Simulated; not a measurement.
# N2H4 (hydrazine) at wB97M-V/cc-pVTZ

Aim: the electronic atomisation energy of N2H4 (hydrazine) at wB97M-V/cc-pVTZ, from 3 runs. 

The results are computed with an electronic-structure code.

28 further runs of the same task are left out: 28 set aside as unsound or not needed.

**1. The structure to begin with**

N2H4 has 6 atoms, charge 0, and is taken as a singlet. As SMILES, `NN`. The coordinates come from a PBE0-D4/def2-TZVP relaxation. This is one conformer, not always the lowest.

Bond lengths: N1–N2 1.415 Å, N1–H3 1.014 Å, N1–H4 1.011 Å, N2–H5 1.014 Å, N2–H6 1.011 Å. Angles: N1–N2–H5 112.7°, N1–N2–H6 108.2°, N2–N1–H3 112.7°, N2–N1–H4 108.2°, H5–N2–H6 108.3°, H3–N1–H4 108.3°.

**2. A single-point energy at wB97M-V/cc-pVTZ**

Contents of run.yaml:

```yaml
crystal:
  periodic: [false, false, false]
  atoms:
    - {symbol: N, position_ang: [-0.135100, -0.701700, 0.195900]}
    - {symbol: N, position_ang: [0.447300, 0.583800, 0.089900]}
    - {symbol: H, position_ang: [-1.076200, -0.737600, -0.180500]}
    - {symbol: H, position_ang: [0.438700, -1.352200, -0.322700]}
    - {symbol: H, position_ang: [0.103900, 1.104700, -0.709700]}
    - {symbol: H, position_ang: [0.221500, 1.102900, 0.927100]}
basis:
  gaussian:
    orbitals: cc-pVTZ
magnetization:
  spin_polarized: false
  initial_magnetization: 0
hamiltonian:
  xc: {name: wB97M-V}
accuracy: high
output:
  orbitals: {seedname: orbitals}
```

Run with:

```sh
dft run run.yaml --threads 1 --pin off --max-ram 3480MiB --events-out events.jsonl --progress --plain --runs-dir runs
```

Standard output:

```text
Warning: RAYON_NUM_THREADS=1 ignored (pool sized by the plan → 1); use --threads N
Functional definition: wB97M-V
  name "wB97M-V"
  parameter omega = 0.3/bohr
  parameter cx = 0.15
  parameter cx01 = 1.007
  parameter cx10 = 0.259
  parameter css00 = 0.443
  parameter css04 = -1.437
  parameter css10 = -4.535
  parameter css20 = -3.390
  parameter css43 = 4.278
  parameter cos00 = 1.000
  parameter cos10 = 1.358
  parameter cos20 = 2.924
  parameter cos21 = -8.812
  parameter cos60 = -1.390
  parameter cos61 = 9.142
  parameter b = 6.0
  parameter c = 0.01
  gx(w, u) = 1 - cx + cx01*u + cx10*w
  gss(w, u) = css00 + css04*u^4 + css10*w + css20*w^2 + css43*w^4*u^3
  gos(w, u) = cos00 + cos10*w + (cos20 + cos21*u)*w^2 + (cos60 + cos61*u)*w^6
  exchange = spin_sum(e_x_unif_sr(omega)*gx(b97_w, b97_u_x)) + cx*exact_x_sr(omega) + exact_x_lr(omega)
  correlation = spin_sum(e_c_pw_mod_same_spin*gss(b97_w, b97_u_same))
      + integral(e_c_pw_mod_opposite_spin*gos(b97_w_opposite, b97_u_opposite)) + vv10(b, c)
2085 factors; integrals over basis functions are off by at most 2.6e-9 eV
251 factors; integrals over basis functions are off by at most 2.0e-9 eV
mean field evaluation 1: about -3040.4199 eV, gradient 4.2e1 eV
mean field evaluation 2: about -3041.3725 eV, gradient 3.7e1 eV
mean field evaluation 4: about -3043.8489 eV, gradient 4.2e-1 eV
mean field evaluation 8: about -3043.8457 eV, gradient 1.2e-2 eV
mean field evaluation 16: about -3043.8457 eV, gradient 1.5e-5 eV
mean field -3043.84570134 eV, -111.8592663315 hartree, gradient 6.0e-8 eV, S^2 0.000000; 0 other end points of the search recorded, 0 dependent functions left out
reference -3043.84570520 eV, -111.8592664732 hartree; 9, 9 occupied and 107, 107 virtual orbitals, 2085 factors
Total energy: -3043.84570520 eV, -111.8592664732 hartree
```

Run time: 28 s. Hardware: 1 thread of Arm Neoverse V1, shared host; peak memory 0.46 GiB.

**3. The H atom at the same level**

Contents of molecule.yaml:

```yaml
crystal:
  periodic: [false, false, false]
  atoms:
    - {symbol: H, position_ang: [0.000000, 0.000000, 0.000000]}
basis:
  gaussian:
    orbitals: cc-pVTZ
hamiltonian:
  xc: {name: wB97M-V}
accuracy: high
magnetization:
  spin_polarized: true
  initial_magnetization: 1
```

Run the same way, it converges to -0.49411 Eh (log not shown).

**4. The N atom at the same level**

Contents of molecule.yaml:

```yaml
crystal:
  periodic: [false, false, false]
  atoms:
    - symbol: "N"
      position_ang: [0.000000, 0.000000, 0.000000]
basis:
  gaussian: {orbitals: cc-pVTZ}
total_charge: 0
magnetization: {spin_polarized: true, initial_magnetization: 3}
hamiltonian: {xc: {name: wB97M-V}}
accuracy: high
```

Run the same way, it converges to -54.59001 Eh (log not shown).

**5. Summary of results**

At wB97M-V/cc-pVTZ:

```
                     quantity          value
       molecule: total energy  -111.85927 Eh
        molecule: HOMO energy       -9.48 eV
        molecule: LUMO energy        2.67 eV
      molecule: HOMO–LUMO gap       12.15 eV
         H atom: total energy    -0.49411 Eh
                 H atom: ⟨S²⟩          0.750
         N atom: total energy   -54.59001 Eh
                 N atom: ⟨S²⟩          3.753
electronic atomisation energy      19.124 eV
```

**Reading.** Taking the molecule apart into free atoms costs 19.12 eV (1845 kJ/mol), before zero-point energy and without spin-orbit coupling.
